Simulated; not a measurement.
# Se: which structure wins at one pressure, part 2 of 4

Which of bcc, hcp, A7, diamond, sc has the lowest enthalpy for Se at one common pressure? The runs shown use PAW.

DFT PBE; a cell built from a prototype (bcc type), not taken from measurement. The steps go on from the part before.

## 5. Hcp relaxed under pressure, PAW

The input, input.yaml:

```yaml
crystal:
  lattice:
    - [2.7036956438, 0.0, 0.0]
    - [-1.3518478219, 2.3414691116, 0.0]
    - [0.0, 0.0, 4.3799869429]
  atoms:
    - { symbol: Se, position: [0.3333333333, 0.6666666667, 0.25] }
    - { symbol: Se, position: [0.6666666667, 0.3333333333, 0.75] }
kpoints:
  mp_grid: { grid: [16, 16, 9] }
scf:
  occupations: { method: fermi_dirac, width: 0.05 }
hamiltonian:
  xc: pbe
  pseudopotentials: { kind: paw }
output:
  forces: true
  stress: true
  eigenvalues: true
relax:
  f_tol: 0.005
  max_steps: 40
  cell: { p_target: 66.0, stress_tol: 0.033 }
```

Command:

```bash
$ dft run input.yaml --threads 1 --pin off --max-ram 3584MiB --backend cpu --events-out ev --progress --plain --runs-dir out
```

The program printed, cut to the lines that bear on the results:

```text
[...]
Pseudopotentials: kind: paw
Pseudopotential: Se, paw, valence charge 16, recommended cutoff 420 eV (normal)
Functional definition: PBE
[...]
Crystal: 2 atoms, lattice volume = 27.728 Å³
Basis set: ecut = 420 eV, 549 PW (Γ), exchange–correlation on 40×40×60 points (8 copies of the dense FFT grid, shifted against one another)
Bands: 20, of which v1, the nominal top of the filled ones, is band 16 counted from 1 (15 counted from 0)
[...]
relax step   4: F+E_penalty+E_count = -10934.84564224 eV  Δ(F+E_penalty+E_count) = +5.664e-1 eV  max|allowed force component| = 2.776e-17 eV/Å  Δτ_max = 0.0000 Å  P = +74.687 GPa  Ω = 27.353 Å³  energy of the carried Pulay correction = +4.783e-5 eV  (6 SCF iters, dr2 threshold 2.00e-7 eV, accepted)
[...]
SCF iter   1: F=—  HF=-10935.131947 eV  |F-HF|=—  |Δ(HF+E_count)|=         —  Δρ=1.95e-3  dr2=7.13e-4  ethr=2.23e-6  ⟨swp⟩=3.0  Hψ=21963  notcnv=0
```

## 6. The log goes on: hcp relaxed under pressure, PAW files

The log, continued, cut to the lines that bear on the results:

```text
[...]
SCF iter   2: F=—  HF=-10935.131917 eV  |F-HF|=—  |Δ(HF+E_count)|=   2.99e-5  Δρ=9.30e-4  dr2=1.34e-4  ethr=2.23e-6  ⟨swp⟩=2.4  Hψ=5540  notcnv=0
[...]
  cell:  # Å, volume = 27.9938 Å³
    - [2.881544626615792, 7.34747122479058e-33, -9.175378700226285e-34]
    - [-1.440772313307896, 2.4954908487878202, 2.643949472039431e-33]
    - [-1.1148085120708873e-33, 4.087631210926587e-33, 3.8929589768181962]
  atoms:
    - { symbol: Se, position: [0.3333333333333333, 0.6666666666666666, 0.24999999999999997] }
    - { symbol: Se, position: [0.6666666666666666, 0.3333333333333333, 0.7499999999999999] }
```

Wall time 22 s (1 thread of Intel Xeon 6975P-C (Granite Rapids), shared host); peak memory 0.39 GiB.

The steps of the relaxation:

```csv
step,energy from step 1 (eV/cell),largest force component (eV/Å),pressure (GPa),volume (Å³)
1,0.0000,0.0000,64.31,27.73
2,0.0693,0.0000,68.30,27.41
3,-0.5361,0.0000,56.19,28.77
4,0.0302,0.0000,74.69,27.35
5,-0.2561,0.0000,66.01,27.99
6,-0.2560,0.0000,66.01,27.99
```

Step 1 is the start. Step 6 repeats the geometry before on a plane-wave basis chosen anew for that cell, so the energy can jump there without any move; the table keeps such jumps.

| input's cell | before | after | change |
| --- | --- | --- | --- |
| a (Å) | 2.704 | 2.882 | +6.6 % |
| b (Å) | 2.704 | 2.882 | +6.6 % |
| c (Å) | 4.380 | 3.893 | -11.1 % |
| volume (Å³/atom) | 13.86 | 14.00 | +1.0 % |

This run gives: pressure 66.01 GPa; no gap.

## 7. A7 relaxed under pressure, PAW

The input, input.yaml:

```yaml
crystal:
  lattice:
    - [1.679299768, -0.9695441731, 2.9667629236]
    - [0.0, 1.9390883463, 2.9667629236]
    - [-1.679299768, -0.9695441731, 2.9667629236]
  atoms:
    - { symbol: Se, position: [0.232, 0.232, 0.232] }
    - { symbol: Se, position: [-0.232, -0.232, -0.232] }
kpoints:
  mp_grid: { grid: [14, 14, 14] }
scf:
  occupations: { method: fermi_dirac, width: 0.05 }
hamiltonian:
  xc: pbe
  pseudopotentials: { kind: paw }
output:
  forces: true
  stress: true
  eigenvalues: true
  write_density: true
  write_potential: true
  elf: true
  volumetric_format: npy
relax:
  f_tol: 0.005
  max_steps: 40
  cell: { p_target: 66.0, stress_tol: 0.033 }
```

Command:

```bash
$ dft run input.yaml --threads 1 --pin off --max-ram 3584MiB --backend cpu --events-out ev --progress --plain --runs-dir out
```

The program printed, cut to the lines that bear on the results:

```text
[...]
[... 3 set-up lines as earlier in the session ...]
[...]
Crystal: 2 atoms, lattice volume = 28.982 Å³
Basis set: ecut = 420 eV, 549 PW (Γ), exchange–correlation on 48×48×48 points (8 copies of the dense FFT grid, shifted against one another)
Bands: 20, of which v1, the nominal top of the filled ones, is band 16 counted from 1 (15 counted from 0)
[...]
relax step   9: F+E_penalty+E_count = -10935.47025723 eV  Δ(F+E_penalty+E_count) = -5.701e-1 eV  max|allowed force component| = 4.410e-3 eV/Å  Δτ_max = 0.0028 Å  P = +61.496 GPa  Ω = 28.979 Å³  energy of the carried Pulay correction = +6.458e-7 eV  (6 SCF iters, dr2 threshold 2.00e-7 eV, accepted)
```

## 8. More of the same log: A7 relaxed under pressure, PAW files

Output, continued:

```text
relax step  10: F+E_penalty+E_count = -10935.30166046 eV  Δ(F+E_penalty+E_count) = +1.686e-1 eV  max|allowed force component| = 1.819e-3 eV/Å  Δτ_max = 0.0001 Å  P = +66.366 GPa  Ω = 28.555 Å³  energy of the carried Pulay correction = +8.441e-5 eV  (5 SCF iters, dr2 threshold 2.00e-7 eV, accepted)
relax step  11: F+E_penalty+E_count = -10935.31868262 eV  Δ(F+E_penalty+E_count) = -1.702e-2 eV  max|allowed force component| = 6.614e-5 eV/Å  Δτ_max = 0.0000 Å  P = +66.011 GPa  Ω = 28.596 Å³  energy of the carried Pulay correction = +7.622e-5 eV  (2 SCF iters, dr2 threshold 2.00e-7 eV, accepted)
relax step  12: F+E_penalty+E_count = -10935.32399443 eV  Δ(F+E_penalty+E_count) = -5.312e-3 eV  max|allowed force component| = 3.684e-4 eV/Å  Δτ_max = 0.0000 Å  P = +65.969 GPa  Ω = 28.609 Å³  energy of the carried Pulay correction = +7.366e-5 eV  (4 SCF iters, dr2 threshold 9.11e-9 eV, accepted)
relax step  13: F+E_penalty+E_count = -10935.32401480 eV  Δ(F+E_penalty+E_count) = -2.037e-5 eV  max|allowed force component| = 3.945e-7 eV/Å  Δτ_max = 0.0000 Å  P = +65.998 GPa  Ω = 28.609 Å³  energy of the carried Pulay correction = +7.365e-5 eV  (3 SCF iters, dr2 threshold 8.20e-9 eV, accepted)
relax step  14: F+E_penalty+E_count = -10935.33259968 eV  Δ(F+E_penalty+E_count) = -8.585e-3 eV  max|allowed force component| = 2.871e-7 eV/Å  Δτ_max = 0.0000 Å  P = +66.474 GPa  Ω = 28.609 Å³  stress off target by 1.37e0 GPa  SCF on the basis re-selected at this cell (its energy is not comparable with the rows above)  (7 SCF iters)
relax step  15: F+E_penalty+E_count = -10935.30258891 eV  Δ(F+E_penalty+E_count) = +3.001e-2 eV  max|allowed force component| = 1.035e-3 eV/Å  Δτ_max = 0.0000 Å  P = +66.146 GPa  Ω = 28.532 Å³  energy of the carried Pulay correction = +7.244e-6 eV  (5 SCF iters, dr2 threshold 2.00e-7 eV, accepted)
relax step  16: F+E_penalty+E_count = -10935.31492362 eV  Δ(F+E_penalty+E_count) = -1.233e-2 eV  max|allowed force component| = 1.371e-4 eV/Å  Δτ_max = 0.0000 Å  P = +65.987 GPa  Ω = 28.562 Å³  energy of the carried Pulay correction = +3.680e-6 eV  (3 SCF iters, dr2 threshold 1.13e-7 eV, accepted)
relax step  17: F+E_penalty+E_count = -10935.31238696 eV  Δ(F+E_penalty+E_count) = +2.537e-3 eV  max|allowed force component| = 2.072e-5 eV/Å  Δτ_max = 0.0000 Å  P = +65.981 GPa  Ω = 28.556 Å³  energy of the carried Pulay correction = +4.306e-6 eV  (3 SCF iters, dr2 threshold 2.22e-8 eV, accepted)
iter 1 solved again at ethr=4.48e-9 eV; its pass at ethr=3.10e-3 eV (dr2=1.43e-6 eV) is discarded
SCF iter   1: F=—  HF=-10935.312214 eV  |F-HF|=—  |Δ(HF+E_count)|=         —  Δρ=3.96e-4  dr2=9.36e-7  ethr=4.48e-9  ⟨swp⟩=3.1  Hψ=43039  notcnv=0
SCF iter   2: F=—  HF=-10935.312338 eV  |F-HF|=—  |Δ(HF+E_count)|=   1.24e-4  Δρ=2.01e-4  dr2=2.44e-7  ethr=2.92e-9  ⟨swp⟩=1.0  Hψ=5762  notcnv=0
SCF iter   3: F=—  HF=-10935.312380 eV  |F-HF|=—  |Δ(HF+E_count)|=   4.15e-5  Δρ=9.81e-7  dr2=2.03e-10  ethr=7.64e-10  ⟨swp⟩=1.0  Hψ=5760  notcnv=0
SCF iter   4: F=—  HF=-10935.312380 eV  |F-HF|=—  |Δ(HF+E_count)|=  5.46e-11  Δρ=5.96e-7  dr2=9.98e-11  ethr=1.00e-12  ⟨swp⟩=6.0  Hψ=27710  notcnv=0
SCF iter   5: F=—  HF=-10935.312380 eV  |F-HF|=—  |Δ(HF+E_count)|=  1.82e-12  Δρ=2.18e-7  dr2=1.52e-11  ethr=1.00e-12  ⟨swp⟩=1.0  Hψ=5760  notcnv=0
SCF iter   6: F=-10935.312380 eV  HF=-10935.312380 eV  |F-HF|=3.64e-12  |Δ(HF+E_count)|=  1.82e-12  Δρ=3.53e-8  dr2=1.92e-13  ethr=1.00e-12  ⟨swp⟩=4.9  Hψ=22965  notcnv=0
SCF 18 converged in 6 iterations: F = -10935.312380 eV  dr2 = 1.92e-13
relax step  18: F+E_penalty+E_count = -10935.31237967 eV  Δ(F+E_penalty+E_count) = +7.294e-6 eV  max|allowed force component| = 2.071e-5 eV/Å  Δτ_max = 0.0000 Å  P = +65.981 GPa  Ω = 28.556 Å³  stress off target by 2.93e-2 GPa  SCF on the basis re-selected at this cell (its energy is not comparable with the rows above)  (6 SCF iters)
basis re-selected at this cell: Δ(F+E_penalty+E_count) = +7.294e-6 eV, ΔP = +0.000 GPa vs the last step (what re-selecting the basis moved, of the pressure what is left beyond the Pulay correction that the steps carried, after the strain that the cell walked since its last selection, with what the two solves' SCF thresholds leave and, on support functions, any second-order correction that the steps lacked; it is no measure of the basis error at this ecutwfc). This SCF's stress stands 2.93e-2 GPa from its target on what of the cell is left free (relax.cell.stress_tol is 3.30e-2 GPa) and its largest allowed force component is 2.07e-5 eV/Å (relax.f_tol is 5.00e-3 eV/Å): within both
SCF converged after 6 iterations
Free energy (F): -10935.312380 eV
Harris-Foulkes:  -10935.312380 eV  (|F-HF|=3.64e-12)
Internal energy: -10935.305965 eV  (E = F + TS)
E sigma→0 (E₀):  -10935.309172 eV
Entropy (-TS):   -0.006415 eV (-3.207 meV/atom)
Fermi energy:    18.760090 eV
--- Per-component energies (eV) ---
  E_band       = -482.132933
  E_kinetic    = 250.882426
  E_local      = -3429.516148  (includes V_loc(G=0)·N_el)
  E_nonlocal   = -1187.647754
  E_hartree    = 1826.829832
  E_xc         = -215.051214
  E_vxc        = -205.309652  (∫ρ·V_xc dr)
  E_paw        = -3823.687157  (= ΣΔE_a)
  E_vpaw       = 435.799676  (= ΣTr[D̂ρ^β])
  E_aug_tail   = -0.001144  (compensation charges beyond the density's cutoff)
  E_ewald      = -4357.114806
  E_smearing   = -0.006415  (= −TS)
  E_closure    = -0.000000  (closes the sum)
  Σ components = -10935.312380   (vs F -10935.312380, Δ=0.00e0)
--- Forces (eV/Å), atoms counted from 1 ---
  atom   1  Se    -0.00000000     0.00000000     0.00002071
  atom   2  Se     0.00000000    -0.00000000    -0.00002071
  max |Σ_I F_I| component: 6.78e-21 eV/Å
--- Stress (GPa, compression-positive) ---
       65.986311       0.000000      -0.000000
        0.000000      65.986311      -0.000000
       -0.000000      -0.000000      65.970665
  P = ⅓ Tr σ = 65.9811 GPa (659.811 kbar)
--- Band table (eV; the first three rows and the last of 288) ---
  k-point 0: bands = ["-30.5015", "-30.4989", "-30.4989", "-30.4686", "-30.4303", "-30.4303", "-30.3694", "-30.3694", "-30.3629", "-30.3629", "-1.6619", "8.1514", "9.6085", "17.7980", "17.7980", "22.0088", "22.0088", "24.1663", "24.5414", "26.8153"]
  k-point 1: bands = ["-30.5008", "-30.4979", "-30.4976", "-30.4687", "-30.4306", "-30.4302", "-30.3697", "-30.3691", "-30.3639", "-30.3633", "-1.5506", "8.0492", "9.8556", "17.0548", "17.6859", "21.4326", "21.6003", "23.7463", "24.7564", "26.2640"]
  k-point 2: bands = ["-30.4985", "-30.4949", "-30.4940", "-30.4689", "-30.4316", "-30.4303", "-30.3707", "-30.3683", "-30.3667", "-30.3643", "-1.2176", "7.8442", "10.4555", "15.4983", "17.4082", "20.0074", "20.6874", "22.4603", "24.6593", "26.9855"]
  k-point 287: bands = ["-30.4846", "-30.4846", "-30.4516", "-30.4516", "-30.4516", "-30.4516", "-30.3793", "-30.3793", "-30.3793", "-30.3793", "1.0019", "1.0020", "19.0684", "19.0684", "19.0684", "19.0684", "19.9694", "19.9694", "26.1736", "26.1736"]
--- Relaxed structure (16 steps of the walk, 16 accepted, 2 SCFs on fresh bases) ---
  F+E_penalty+E_count = -10935.31237967 eV   max|allowed force component| = 2.071e-5 eV/Å   (the final SCF, on the basis selected at the relaxed cell)
  cell:  # Å, volume = 28.5562 Å³
    - [1.4952520862315115, -0.8632841944713995, 3.687064545268994]
    - [1.5729636648966387e-17, 1.7265683890049381, 3.687064545254444]
    - [-1.4952520862315115, -0.8632841944713995, 3.687064545268994]
  atoms:
    - { symbol: Se, position: [0.24999992943941773, 0.24999992943941776, 0.24999992943941773] }
    - { symbol: Se, position: [-0.24999992943941773, -0.24999992943941776, -0.24999992943941773] }
```

It took 2.3 min on 1 thread of Intel Xeon 6975P-C (Granite Rapids), shared host; peak memory 0.47 GiB.

The steps of the relaxation:

```csv
step,energy from step 1 (eV/cell),largest force component (eV/Å),pressure (GPa),volume (Å³)
1,0.0000,6.0305,88.63,28.98
2,-1.1568,0.4948,80.69,29.17
3,-2.0197,0.1739,60.77,31.11
4,-1.8465,0.2805,64.99,30.63
5,-1.7047,0.4748,68.03,30.04
6,-1.7089,0.2229,67.18,29.72
7,-1.3325,0.8034,74.37,28.52
8,-1.0443,0.1349,78.49,27.68
9,-1.6144,0.0044,61.50,28.98
10,-1.4458,0.0018,66.37,28.55
11,-1.4628,0.0001,66.01,28.60
12,-1.4681,0.0004,65.97,28.61
13,-1.4681,0.0000,66.00,28.61
14,-1.4767,0.0000,66.47,28.61
15,-1.4467,0.0010,66.15,28.53
16,-1.4590,0.0001,65.99,28.56
17,-1.4565,0.0000,65.98,28.56
18,-1.4565,0.0000,65.98,28.56
```

Step 1 is the start. Steps 14, 18 repeat the geometry before on a plane-wave basis chosen anew for that cell, so the energy can jump there without any move; the table keeps such jumps.

| input's cell | before | after | change |
| --- | --- | --- | --- |
| a (Å) | 3.544 | 4.071 | +14.9 % |
| b (Å) | 3.544 | 4.071 | +14.9 % |
| c (Å) | 3.544 | 4.071 | +14.9 % |
| α (°) | 56.56 | 43.09 | -13.47° |
| β (°) | 56.56 | 43.09 | -13.47° |
| γ (°) | 56.56 | 43.09 | -13.47° |
| volume (Å³/atom) | 14.49 | 14.28 | -1.5 % |

The largest move, 0.20 Å, apart from the change of the cell, is shared by several atoms, Se1 among them.

This run gives: pressure 65.98 GPa; no gap.

(Part 2 of 4 ends here.)
